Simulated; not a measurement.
# ZrTiGe4: a closer look at a trial structure, part 4 of 4

Aim: for this structure of ZrTiGe4, see whether it has a gap, which orbitals make up the states near it and how charge is shared, tighten the relaxation, test it by its phonons and get its elastic tensor.

DFT PBE, scalar-relativistic, plane waves, PAW.

## (7) Strained cells: the elastic tensor

input.yaml

```yaml
crystal:
  lattice:
    - [0.0, 4.5288347987, 4.4319240838]
    - [2.5928430956, 0.0, 4.4319240838]
    - [2.5928430956, 4.5288347987, 0.0]
  atoms:
    - { symbol: Zr, position: [0.25, 0.25, 0.25] }
    - { symbol: Ti, position: [0.0, 0.0, 0.0] }
    - { symbol: Ge, position: [0.6634112347, 0.6634112347, 0.3365887653] }
    - { symbol: Ge, position: [0.3365887653, 0.3365887653, 0.6634112347] }
    - { symbol: Ge, position: [0.5843594778, 0.5843594778, 0.9156405222] }
    - { symbol: Ge, position: [0.9156405222, 0.9156405222, 0.5843594778] }
basis:
  ecutwfc: 420
kpoints:
  mp_grid: { grid: [10, 10, 10] }
hamiltonian:
  xc: pbe
scf:
  occupations: { method: fermi_dirac, width: 0.15 }
output:
  forces: true
  stress: true
  eigenvalues: true
elastic:
  mode: relaxed_ion
  amplitude: 0.005
  stencil: two_point
```

Command:

```
$ dft run input.yaml --threads 1 --pin off --max-ram 2560MiB --backend cpu --events-out ev --progress --plain --runs-dir out
```

Log:

```text
Warning: RAYON_NUM_THREADS=1 ignored (pool sized by the plan → 1); use --threads N
band count auto-derived: 51 (N_el = 80.0; filled up to band 40; 48 by the electrons, moments and atoms)
Engine: dft, x86_64-unknown-linux-gnu
Pseudopotentials: kind: paw
Pseudopotential: Zr, paw, valence charge 12, recommended cutoff 420 eV (normal), Zr.paw
Pseudopotential: Ti, paw, valence charge 12, recommended cutoff 420 eV (normal), Ti.paw
Pseudopotential: Ge, paw, valence charge 14, recommended cutoff 420 eV (normal), Ge.paw
Functional definition: PBE
  parameter kappa = 0.804
  parameter beta = 0.06672455060314922
  exchange = pbe_x(kappa = kappa, mu = beta*pi^2/3)
  correlation = pbe_c(beta = beta)
Crystal: 6 atoms, lattice volume = 104.084 Å³
Basis set: ecut = 420 eV, 2049 PW (Γ), exchange–correlation on 90×72×72 points (8 copies of the dense FFT grid, shifted against one another)
Bands: 51, of which v1, the nominal top of the filled ones, is band 40 counted from 1 (39 counted from 0)
Symmetry: 4 space group operations
Space group: F222 (ITA 22), of the structure as read, at distance tolerance 4.7e-5 Å
k-points: 171 of 1000 (time reversal used)
Non-local potential: Zr, projectors of the file, l = 0: 3, l = 1: 2, l = 2: 2, l = 3: 2
Non-local potential: Ti, projectors of the file, l = 0: 3, l = 1: 2, l = 2: 3, l = 3: 1
Non-local potential: Ge, projectors of the file, l = 0: 2, l = 1: 2, l = 2: 3, l = 3: 1
PAW form: soft (Blöchl's): semilocal exchange-correlation on the pseudo side does not see the compensation charge
PAW one-centre angular grid: Zr, 590 points (default); XC on 64 Gauss nodes
PAW one-centre angular grid: Ti, 590 points (default); XC on 64 Gauss nodes
PAW one-centre angular grid: Ge, 590 points (default); XC on 64 Gauss nodes
Initial density: superposition of atomic densities (neutral atoms: chi_scale 0, normalization atom), corrected by the library's trained network
Initial wavefunctions: pseudopotential atomic-orbital guess
Functional: x = pbe(κ = 0.804, μ = 0.2195149727645171), c = pbe(β = 0.06672455060314922)
SCF iter   1: F=—  HF=-23866.316345 eV  |F-HF|=—  |Δ(HF+E_count)|=         —  Δρ=4.94e-3  dr2=4.34e-2  ethr=1.77e-3  ⟨swp⟩=5.9  Hψ=35572  notcnv=0  defer=2
preconditioner: auto → Kerker (q_TF=auto, 2.611 Å⁻¹)  [metal: Δε(μ)=0.018 eV  Ē_g=20.479 eV  σ=0.150 eV  W_gap=0.03  n_scr=34 (ndim 8)  ℏωp=30.5 eV  f_vac=0.000  D(μ)=2.29/eV (n_scr^D=16)]
SCF iter   2: F=—  HF=-23866.314663 eV  |F-HF|=—  |Δ(HF+E_count)|=   1.68e-3  Δρ=2.73e-3  dr2=1.42e-2  ethr=5.43e-5  ⟨swp⟩=1.0  Hψ=10091  notcnv=0
SCF iter   3: F=—  HF=-23866.313883 eV  |F-HF|=—  |Δ(HF+E_count)|=   7.80e-4  Δρ=3.40e-4  dr2=2.07e-4  ethr=1.78e-5  ⟨swp⟩=1.1  Hψ=8746  notcnv=0
SCF iter   4: F=—  HF=-23866.313860 eV  |F-HF|=—  |Δ(HF+E_count)|=   2.34e-5  Δρ=1.17e-4  dr2=1.42e-5  ethr=2.59e-7  ⟨swp⟩=2.0  Hψ=14263  notcnv=0
SCF iter   5: F=—  HF=-23866.313842 eV  |F-HF|=—  |Δ(HF+E_count)|=   1.81e-5  Δρ=5.17e-5  dr2=4.08e-6  ethr=1.78e-8  ⟨swp⟩=2.0  Hψ=14306  notcnv=0
SCF iter   6: F=—  HF=-23866.313840 eV  |F-HF|=—  |Δ(HF+E_count)|=   2.11e-6  Δρ=1.04e-5  dr2=1.79e-7  ethr=5.10e-9  ⟨swp⟩=2.0  Hψ=10322  notcnv=0
SCF iter   7: F=—  HF=-23866.313840 eV  |F-HF|=—  |Δ(HF+E_count)|=   2.01e-8  Δρ=2.49e-6  dr2=7.53e-9  ethr=2.24e-10  ⟨swp⟩=2.4  Hψ=15293  notcnv=0
SCF iter   8: F=—  HF=-23866.313840 eV  |F-HF|=—  |Δ(HF+E_count)|=  2.69e-10  Δρ=5.48e-7  dr2=3.83e-10  ethr=9.41e-12  ⟨swp⟩=2.5  Hψ=14321  notcnv=0
SCF iter   9: F=—  HF=-23866.313840 eV  |F-HF|=—  |Δ(HF+E_count)|=  1.46e-11  Δρ=2.24e-7  dr2=3.62e-11  ethr=4.79e-13 (applied; sched 1.00e-12)  ⟨swp⟩=2.0  Hψ=14130  notcnv=0
SCF iter  10: F=—  HF=-23866.313840 eV  |F-HF|=—  |Δ(HF+E_count)|=  5.09e-11  Δρ=8.60e-8  dr2=5.62e-12  ethr=4.53e-14 (applied; sched 1.00e-12)  ⟨swp⟩=2.0  Hψ=14232  notcnv=0
SCF iter  11: F=—  HF=-23866.313840 eV  |F-HF|=—  |Δ(HF+E_count)|=  7.28e-12  Δρ=2.47e-8  dr2=7.37e-13  ethr=7.02e-15 (applied; sched 1.00e-12)  ⟨swp⟩=2.0  Hψ=14024  notcnv=0
SCF iter  12: F=-23866.313840 eV  HF=-23866.313840 eV  |F-HF|=3.64e-12  |Δ(HF+E_count)|=    0.00e0  Δρ=4.09e-9  dr2=2.41e-14  ethr=1.00e-12  ⟨swp⟩=4.0  Hψ=25305  notcnv=0
the search or the solves at the SCF's close seem to have found levels that the self-consistency loop had missed (the run counts 1). By its estimate they hold under 1e-12 electrons; where the run keeps them, the occupations were computed again with them
SCF 1 converged in 12 iterations: F = -23866.313840 eV  dr2 = 2.41e-14
relax step   1: F+E_penalty+E_count = -23866.31383990 eV  Δ(F+E_penalty+E_count) = +0.000e0 eV  max|allowed force component| = 6.898e-4 eV/Å  Δτ_max = 0.0000 Å  (12 SCF iters, accepted)
Initial density: handed on by an earlier stage of this run
Initial wavefunctions: pseudopotential atomic-orbital guess (no wavefunctions were taken with the density)
iter 1 solved again at ethr=1.33e-6 eV; its pass at ethr=3.10e-3 eV (dr2=1.06e-3 eV) is discarded
SCF iter   1: F=—  HF=-23866.314237 eV  |F-HF|=—  |Δ(HF+E_count)|=         —  Δρ=1.36e-3  dr2=1.08e-3  ethr=1.33e-6  ⟨swp⟩=2.0  Hψ=45911  notcnv=0
preconditioner: auto → Kerker (q_TF=auto, 2.611 Å⁻¹)  [metal: Δε(μ)=0.020 eV  Ē_g=20.516 eV  σ=0.150 eV  W_gap=0.03  n_scr=34 (ndim 8)  ℏωp=30.5 eV  f_vac=0.000  D(μ)=2.28/eV (n_scr^D=16)]
SCF iter   2: F=—  HF=-23866.313941 eV  |F-HF|=—  |Δ(HF+E_count)|=   2.96e-4  Δρ=6.76e-4  dr2=3.22e-4  ethr=1.33e-6  ⟨swp⟩=1.7  Hψ=12653  notcnv=0
SCF iter   3: F=—  HF=-23866.313846 eV  |F-HF|=—  |Δ(HF+E_count)|=   9.49e-5  Δρ=5.47e-5  dr2=6.28e-6  ethr=4.02e-7  ⟨swp⟩=2.0  Hψ=14143  notcnv=0
SCF iter   4: F=—  HF=-23866.313840 eV  |F-HF|=—  |Δ(HF+E_count)|=   6.39e-6  Δρ=1.36e-5  dr2=4.82e-7  ethr=7.85e-9  ⟨swp⟩=2.2  Hψ=12002  notcnv=0
SCF iter   5: F=—  HF=-23866.313840 eV  |F-HF|=—  |Δ(HF+E_count)|=   7.61e-8  Δρ=6.74e-6  dr2=5.09e-8  ethr=6.02e-10  ⟨swp⟩=2.0  Hψ=14223  notcnv=0
SCF iter   6: F=—  HF=-23866.313840 eV  |F-HF|=—  |Δ(HF+E_count)|=   4.56e-8  Δρ=2.14e-6  dr2=5.11e-9  ethr=6.36e-11  ⟨swp⟩=2.0  Hψ=14234  notcnv=0
SCF iter   7: F=—  HF=-23866.313840 eV  |F-HF|=—  |Δ(HF+E_count)|=   1.38e-9  Δρ=6.20e-7  dr2=4.50e-10  ethr=6.39e-12  ⟨swp⟩=2.0  Hψ=14221  notcnv=0
SCF iter   8: F=—  HF=-23866.313840 eV  |F-HF|=—  |Δ(HF+E_count)|=  2.18e-11  Δρ=1.01e-7  dr2=1.56e-11  ethr=5.63e-13 (applied; sched 1.00e-12)  ⟨swp⟩=2.0  Hψ=10622  notcnv=0
SCF iter   9: F=—  HF=-23866.313840 eV  |F-HF|=—  |Δ(HF+E_count)|=    0.00e0  Δρ=2.30e-8  dr2=4.35e-13  ethr=1.95e-14 (applied; sched 1.00e-12)  ⟨swp⟩=2.0  Hψ=10909  notcnv=0
SCF iter  10: F=—  HF=-23866.313840 eV  |F-HF|=—  |Δ(HF+E_count)|=  3.64e-12  Δρ=7.88e-9  dr2=4.68e-14  ethr=1.00e-12  ⟨swp⟩=4.0  Hψ=28588  notcnv=0
SCF iter  11: F=-23866.313840 eV  HF=-23866.313840 eV  |F-HF|=3.64e-12  |Δ(HF+E_count)|=  3.64e-12  Δρ=3.13e-9  dr2=8.13e-15  ethr=1.00e-12  ⟨swp⟩=3.7  Hψ=22089  notcnv=0
SCF 2 converged in 11 iterations: F = -23866.313840 eV  dr2 = 8.13e-15
relax step   2: F+E_penalty+E_count = -23866.31383992 eV  Δ(F+E_penalty+E_count) = -2.679e-8 eV  max|allowed force component| = 5.142e-4 eV/Å  Δτ_max = 0.0002 Å  (11 SCF iters, accepted)
Initial wavefunctions: those handed on with the density
iter 1 solved again at ethr=1.89e-11 eV; its pass at ethr=3.10e-3 eV (dr2=1.51e-8 eV) is discarded
SCF iter   1: F=—  HF=-23866.313847 eV  |F-HF|=—  |Δ(HF+E_count)|=         —  Δρ=3.78e-6  dr2=7.13e-9  ethr=1.89e-11  ⟨swp⟩=2.1  Hψ=33241  notcnv=0
preconditioner: auto → Kerker (q_TF=auto, 2.611 Å⁻¹)  [metal: Δε(μ)=0.020 eV  Ē_g=20.515 eV  σ=0.150 eV  W_gap=0.03  n_scr=34 (ndim 8)  ℏωp=30.5 eV  f_vac=0.000  D(μ)=2.28/eV (n_scr^D=16)]
SCF iter   2: F=—  HF=-23866.313840 eV  |F-HF|=—  |Δ(HF+E_count)|=   7.52e-6  Δρ=2.23e-6  dr2=2.92e-9  ethr=8.91e-12  ⟨swp⟩=1.0  Hψ=8721  notcnv=0
SCF iter   3: F=—  HF=-23866.313840 eV  |F-HF|=—  |Δ(HF+E_count)|=  2.76e-10  Δρ=2.64e-7  dr2=7.48e-11  ethr=3.65e-12  ⟨swp⟩=1.1  Hψ=8883  notcnv=0
SCF iter   4: F=—  HF=-23866.313840 eV  |F-HF|=—  |Δ(HF+E_count)|=  7.28e-12  Δρ=1.20e-7  dr2=1.88e-11  ethr=9.36e-14 (applied; sched 1.00e-12)  ⟨swp⟩=2.0  Hψ=14187  notcnv=0
SCF iter   5: F=—  HF=-23866.313840 eV  |F-HF|=—  |Δ(HF+E_count)|=  1.46e-11  Δρ=3.05e-8  dr2=2.17e-12  ethr=2.35e-14 (applied; sched 1.00e-12)  ⟨swp⟩=2.0  Hψ=14150  notcnv=0
SCF iter   6: F=—  HF=-23866.313840 eV  |F-HF|=—  |Δ(HF+E_count)|=  3.64e-12  Δρ=8.80e-9  dr2=1.04e-13  ethr=2.72e-15 (applied; sched 1.00e-12)  ⟨swp⟩=2.0  Hψ=10576  notcnv=0
iter 7 did not close the SCF: its close was put off for the readings that it lacked (scf_convergence_deferred on its scf_iter line)
SCF iter   7: F=-23866.313840 eV  HF=-23866.313840 eV  |F-HF|=3.64e-12  |Δ(HF+E_count)|=    0.00e0  Δρ=2.43e-9  dr2=5.95e-15  ethr=1.30e-16 (applied; sched 1.00e-12)  ⟨swp⟩=2.0  Hψ=14245  notcnv=0
iter 8 did not close the SCF: its close was put off for the readings that it lacked (scf_convergence_deferred on its scf_iter line)
SCF iter   8: F=-23866.313840 eV  HF=-23866.313840 eV  |F-HF|=3.64e-12  |Δ(HF+E_count)|=    0.00e0  Δρ=6.39e-10  dr2=3.89e-16  ethr=1.25e-16 (applied; sched 1.00e-12)  ⟨swp⟩=1.0  Hψ=8721  notcnv=0
iter 9 did not close the SCF: its close was put off for the readings that it lacked (scf_convergence_deferred on its scf_iter line)
SCF iter   9: F=-23866.313840 eV  HF=-23866.313840 eV  |F-HF|=7.28e-12  |Δ(HF+E_count)|=  3.64e-12  Δρ=3.60e-10  dr2=1.13e-16  ethr=1.25e-16 (applied; sched 1.00e-12)  ⟨swp⟩=1.0  Hψ=8721  notcnv=0
iter 10 did not close the SCF: its close was put off for the readings that it lacked (scf_convergence_deferred on its scf_iter line)
SCF iter  10: F=-23866.313840 eV  HF=-23866.313840 eV  |F-HF|=3.64e-12  |Δ(HF+E_count)|=  3.64e-12  Δρ=1.20e-10  dr2=1.55e-17  ethr=1.25e-16 (applied; sched 1.00e-12)  ⟨swp⟩=1.0  Hψ=8721  notcnv=0
SCF iter  11: F=-23866.313840 eV  HF=-23866.313840 eV  |F-HF|=7.28e-12  |Δ(HF+E_count)|=  3.64e-12  Δρ=3.86e-11  dr2=1.50e-18  ethr=1.00e-12  ⟨swp⟩=1.0  Hψ=18126  notcnv=0
SCF 3 converged in 11 iterations: F = -23866.313840 eV  dr2 = 1.50e-18
relax step   3: F+E_penalty+E_count = -23866.31383998 eV  Δ(F+E_penalty+E_count) = -5.526e-8 eV  max|allowed force component| = 1.018e-4 eV/Å  Δτ_max = 0.0001 Å  (11 SCF iters, accepted)
[... 15 lines left out ...]
relax step   4: F+E_penalty+E_count = -23866.31383998 eV  Δ(F+E_penalty+E_count) = -1.804e-9 eV  max|allowed force component| = 2.817e-5 eV/Å  Δτ_max = 0.0000 Å  (10 SCF iters, accepted)
[... 33 lines left out ...]
relax step   1: F+E_penalty+E_count = -23866.31207528 eV  Δ(F+E_penalty+E_count) = +0.000e0 eV  max|allowed force component| = 1.556e-2 eV/Å  Δτ_max = 0.0000 Å  (12 SCF iters, accepted)
[... 13 lines left out ...]
relax step   2: F+E_penalty+E_count = -23866.31212094 eV  Δ(F+E_penalty+E_count) = -4.566e-5 eV  max|allowed force component| = 2.113e-4 eV/Å  Δτ_max = 0.0030 Å  (10 SCF iters, accepted)
[... 16 lines left out ...]
relax step   3: F+E_penalty+E_count = -23866.31212095 eV  Δ(F+E_penalty+E_count) = -9.743e-9 eV  max|allowed force component| = 7.512e-6 eV/Å  Δτ_max = 0.0000 Å  (10 SCF iters, accepted)
[... 31 lines left out ...]
relax step   1: F+E_penalty+E_count = -23866.31207557 eV  Δ(F+E_penalty+E_count) = +0.000e0 eV  max|allowed force component| = 1.540e-2 eV/Å  Δτ_max = 0.0000 Å  (12 SCF iters, accepted)
[... 13 lines left out ...]
relax step   2: F+E_penalty+E_count = -23866.31212209 eV  Δ(F+E_penalty+E_count) = -4.653e-5 eV  max|allowed force component| = 5.479e-4 eV/Å  Δτ_max = 0.0029 Å  (10 SCF iters, accepted)
SCF iter   1: F=—  HF=-23866.312129 eV  |F-HF|=—  |Δ(HF+E_count)|=         —  Δρ=6.11e-6  dr2=3.34e-8  ethr=3.80e-10  ⟨swp⟩=6.7  Hψ=29049  notcnv=0
preconditioner: auto → Kerker (q_TF=auto, 2.609 Å⁻¹)  [metal: Δε(μ)=0.013 eV  Ē_g=20.491 eV  σ=0.150 eV  W_gap=0.02  n_scr=34 (ndim 8)  ℏωp=30.4 eV  f_vac=0.000  D(μ)=2.29/eV (n_scr^D=16)]
SCF iter   2: F=—  HF=-23866.312122 eV  |F-HF|=—  |Δ(HF+E_count)|=   7.22e-6  Δρ=3.59e-6  dr2=1.32e-8  ethr=4.17e-11  ⟨swp⟩=1.0  Hψ=10089  notcnv=0
SCF iter   3: F=—  HF=-23866.312122 eV  |F-HF|=—  |Δ(HF+E_count)|=   1.59e-9  Δρ=4.67e-7  dr2=2.39e-10  ethr=1.65e-11  ⟨swp⟩=2.0  Hψ=9677  notcnv=0
SCF iter   4: F=—  HF=-23866.312122 eV  |F-HF|=—  |Δ(HF+E_count)|=  2.18e-11  Δρ=1.50e-7  dr2=2.26e-11  ethr=2.99e-13 (applied; sched 1.00e-12)  ⟨swp⟩=2.0  Hψ=14221  notcnv=0
SCF iter   5: F=—  HF=-23866.312122 eV  |F-HF|=—  |Δ(HF+E_count)|=  1.46e-11  Δρ=5.21e-8  dr2=3.74e-12  ethr=2.82e-14 (applied; sched 1.00e-12)  ⟨swp⟩=2.0  Hψ=14169  notcnv=0
SCF iter   6: F=—  HF=-23866.312122 eV  |F-HF|=—  |Δ(HF+E_count)|=  3.64e-12  Δρ=1.38e-8  dr2=2.67e-13  ethr=4.68e-15 (applied; sched 1.00e-12)  ⟨swp⟩=2.0  Hψ=14236  notcnv=0
iter 7 did not close the SCF: its close was put off for the readings that it lacked (scf_convergence_deferred on its scf_iter line)
SCF iter   7: F=-23866.312122 eV  HF=-23866.312122 eV  |F-HF|=1.09e-11  |Δ(HF+E_count)|=  7.28e-12  Δρ=3.42e-9  dr2=1.27e-14  ethr=3.34e-16 (applied; sched 1.00e-12)  ⟨swp⟩=3.0  Hψ=17015  notcnv=0
iter 8 did not close the SCF: its close was put off for the readings that it lacked (scf_convergence_deferred on its scf_iter line)
SCF iter   8: F=-23866.312122 eV  HF=-23866.312122 eV  |F-HF|=3.64e-12  |Δ(HF+E_count)|=  7.28e-12  Δρ=6.84e-10  dr2=5.80e-16  ethr=1.25e-16 (applied; sched 1.00e-12)  ⟨swp⟩=1.0  Hψ=8721  notcnv=0
iter 9 did not close the SCF: its close was put off for the readings that it lacked (scf_convergence_deferred on its scf_iter line)
SCF iter   9: F=-23866.312122 eV  HF=-23866.312122 eV  |F-HF|=3.64e-12  |Δ(HF+E_count)|=  3.64e-12  Δρ=2.74e-10  dr2=6.79e-17  ethr=1.25e-16 (applied; sched 1.00e-12)  ⟨swp⟩=1.0  Hψ=8721  notcnv=0
iter 10 did not close the SCF: its close was put off for the readings that it lacked (scf_convergence_deferred on its scf_iter line)
SCF iter  10: F=-23866.312122 eV  HF=-23866.312122 eV  |F-HF|=0.00e0  |Δ(HF+E_count)|=  7.28e-12  Δρ=1.24e-10  dr2=1.48e-17  ethr=1.25e-16 (applied; sched 1.00e-12)  ⟨swp⟩=1.0  Hψ=8721  notcnv=0
SCF iter  11: F=-23866.312122 eV  HF=-23866.312122 eV  |F-HF|=3.64e-12  |Δ(HF+E_count)|=  3.64e-12  Δρ=3.61e-11  dr2=1.99e-18  ethr=1.00e-12  ⟨swp⟩=1.0  Hψ=18126  notcnv=0
SCF 12 converged in 11 iterations: F = -23866.312122 eV  dr2 = 1.99e-18
relax step   3: F+E_penalty+E_count = -23866.31212217 eV  Δ(F+E_penalty+E_count) = -7.790e-8 eV  max|allowed force component| = 8.577e-6 eV/Å  Δτ_max = 0.0001 Å  (11 SCF iters, accepted)
iter 1 solved again at ethr=1.00e-12 eV; its pass at ethr=3.10e-3 eV (dr2=2.52e-12 eV) is discarded
SCF iter   1: F=—  HF=-23866.312129 eV  |F-HF|=—  |Δ(HF+E_count)|=         —  Δρ=5.94e-8  dr2=2.31e-12  ethr=1.00e-12  ⟨swp⟩=2.4  Hψ=34732  notcnv=0
SCF iter   2: F=—  HF=-23866.312122 eV  |F-HF|=—  |Δ(HF+E_count)|=   7.22e-6  Δρ=2.74e-8  dr2=3.50e-13  ethr=2.89e-15 (applied; sched 1.00e-12)  ⟨swp⟩=3.0  Hψ=17782  notcnv=0
SCF iter   3: F=—  HF=-23866.312122 eV  |F-HF|=—  |Δ(HF+E_count)|=    0.00e0  Δρ=1.79e-8  dr2=1.80e-13  ethr=4.38e-16 (applied; sched 1.00e-12)  ⟨swp⟩=2.0  Hψ=12141  notcnv=0
iter 4 did not close the SCF: its close was put off for the readings that it lacked (scf_convergence_deferred on its scf_iter line)
SCF iter   4: F=-23866.312122 eV  HF=-23866.312122 eV  |F-HF|=7.28e-12  |Δ(HF+E_count)|=    0.00e0  Δρ=1.23e-8  dr2=9.52e-14  ethr=2.25e-16 (applied; sched 1.00e-12)  ⟨swp⟩=1.0  Hψ=8721  notcnv=0
iter 5 did not close the SCF: its close was put off for the readings that it lacked (scf_convergence_deferred on its scf_iter line)
SCF iter   5: F=-23866.312122 eV  HF=-23866.312122 eV  |F-HF|=7.28e-12  |Δ(HF+E_count)|=  7.28e-12  Δρ=8.62e-9  dr2=4.79e-14  ethr=1.25e-16 (applied; sched 1.00e-12)  ⟨swp⟩=1.0  Hψ=8721  notcnv=0
iter 6 did not close the SCF: its close was put off for the readings that it lacked (scf_convergence_deferred on its scf_iter line)
SCF iter   6: F=-23866.312122 eV  HF=-23866.312122 eV  |F-HF|=1.09e-11  |Δ(HF+E_count)|=  3.64e-12  Δρ=7.28e-9  dr2=3.48e-14  ethr=1.25e-16 (applied; sched 1.00e-12)  ⟨swp⟩=1.0  Hψ=8721  notcnv=0
iter 7 did not close the SCF: its close was put off for the readings that it lacked (scf_convergence_deferred on its scf_iter line)
SCF iter   7: F=-23866.312122 eV  HF=-23866.312122 eV  |F-HF|=3.64e-12  |Δ(HF+E_count)|=  3.64e-12  Δρ=4.97e-9  dr2=1.62e-14  ethr=1.25e-16 (applied; sched 1.00e-12)  ⟨swp⟩=1.0  Hψ=8721  notcnv=0
SCF iter   8: F=-23866.312122 eV  HF=-23866.312122 eV  |F-HF|=3.64e-12  |Δ(HF+E_count)|=  3.64e-12  Δρ=2.50e-9  dr2=4.13e-15  ethr=1.00e-12  ⟨swp⟩=2.0  Hψ=22664  notcnv=0
SCF 13 converged in 8 iterations: F = -23866.312122 eV  dr2 = 4.13e-15
Basis set: ecut = 420 eV, 2041 PW (Γ), exchange–correlation on 90×72×72 points (8 copies of the dense FFT grid, shifted against one another)
iter 1 solved again at ethr=1.10e-4 eV; its pass at ethr=3.10e-3 eV (dr2=8.76e-2 eV) is discarded
SCF iter   1: F=—  HF=-23866.337112 eV  |F-HF|=—  |Δ(HF+E_count)|=         —  Δρ=1.43e-2  dr2=8.81e-2  ethr=1.10e-4  ⟨swp⟩=1.0  Hψ=44914  notcnv=0
preconditioner: auto → Kerker (q_TF=auto, 2.613 Å⁻¹)  [metal: Δε(μ)=0.016 eV  Ē_g=20.401 eV  σ=0.150 eV  W_gap=0.03  n_scr=34 (ndim 8)  ℏωp=30.5 eV  f_vac=0.000  D(μ)=2.23/eV (n_scr^D=12)]
SCF iter   2: F=—  HF=-23866.317115 eV  |F-HF|=—  |Δ(HF+E_count)|=   2.00e-2  Δρ=6.95e-3  dr2=2.22e-2  ethr=1.10e-4  ⟨swp⟩=2.0  Hψ=14229  notcnv=0
SCF iter   3: F=—  HF=-23866.312035 eV  |F-HF|=—  |Δ(HF+E_count)|=   5.08e-3  Δρ=1.22e-3  dr2=1.11e-3  ethr=2.77e-5  ⟨swp⟩=3.0  Hψ=15985  notcnv=0
SCF iter   4: F=—  HF=-23866.311422 eV  |F-HF|=—  |Δ(HF+E_count)|=   6.13e-4  Δρ=3.66e-4  dr2=1.69e-4  ethr=1.39e-6  ⟨swp⟩=2.0  Hψ=13284  notcnv=0
SCF iter   5: F=—  HF=-23866.311422 eV  |F-HF|=—  |Δ(HF+E_count)|=   2.75e-7  Δρ=5.48e-5  dr2=3.01e-6  ethr=2.12e-7  ⟨swp⟩=2.3  Hψ=13760  notcnv=0
Step cancelled. What follows is not a result of the run: it is the report of the last solve that finished, which converged after 8 SCF iterations.
Free energy (F): -23866.312122 eV
Harris-Foulkes:  -23866.312122 eV  (|F-HF|=3.64e-12)
Internal energy: -23866.136283 eV  (E = F + TS)
E sigma→0 (E₀):  -23866.224203 eV
Entropy (-TS):   -0.175839 eV (-29.307 meV/atom)
Fermi energy:    13.378612 eV
--- Per-component energies (eV) ---
  E_band       = -573.508374
  E_kinetic    = 1053.895063
  E_local      = -9655.558416  (includes V_loc(G=0)·N_el)
  E_nonlocal   = 1758.711561
  E_hartree    = 4171.069709
  E_xc         = -564.915056
  E_vxc        = -576.151971  (∫ρ·V_xc dr)
  E_paw        = -12077.786797  (= ΣΔE_a)
  E_vpaw       = -1496.545468  (= ΣTr[D̂ρ^β])
  E_aug_tail   = 0.001439  (compensation charges beyond the density's cutoff)
  E_ewald      = -8551.553784
  E_smearing   = -0.175839  (= −TS)
  E_closure    = -0.000000  (closes the sum)
  Σ components = -23866.312122   (vs F -23866.312122, Δ=0.00e0)
--- Forces (eV/Å), atoms counted from 1 ---
  atom   1  Zr     0.00000000     0.00000000     0.00000000
  atom   2  Ti     0.00000000     0.00000000     0.00000000
  atom   3  Ge     0.00000000     0.00000000    -0.00000082
  atom   4  Ge     0.00000000     0.00000000     0.00000082
  atom   5  Ge     0.00000000     0.00000000    -0.00000857
  atom   6  Ge     0.00000000     0.00000000     0.00000857
  max |Σ_I F_I| component: 0.00e0 eV/Å
--- Stress (GPa, compression-positive) ---
       -1.040805       0.000000       0.000000
        0.000000      -0.342809       0.000000
        0.000000       0.000000      -0.159369
  P = ⅓ Tr σ = -0.5143 GPa (-5.143 kbar)
End of that report.
Error: SIGTERM received: cancelled by the caller after 5 completed SCF iterations
```

Wall time 23 min (1 thread of Intel Xeon at 2.70GHz, shared host).

Time ran out before the run ended; nothing from it is used below.

## (8) What came out

The summary covers parts 1 to 4.

| quantity | value |
| --- | --- |
| gap | none (metal) |
| states at the Fermi level | 2.30 per eV per cell |
| Bader charges | Zr +1.25, Ti +1.17, Ge -0.61 to -0.60 e |

In words: Bands cross the Fermi level: a metal at this level of theory. Of the projected weight within 0.25 eV of the Fermi level, the largest part is Ti 3d (41 %) and Ge 4p (29 %). Charge transfer between the atoms is strong (Bader charges up to 1.2 e).
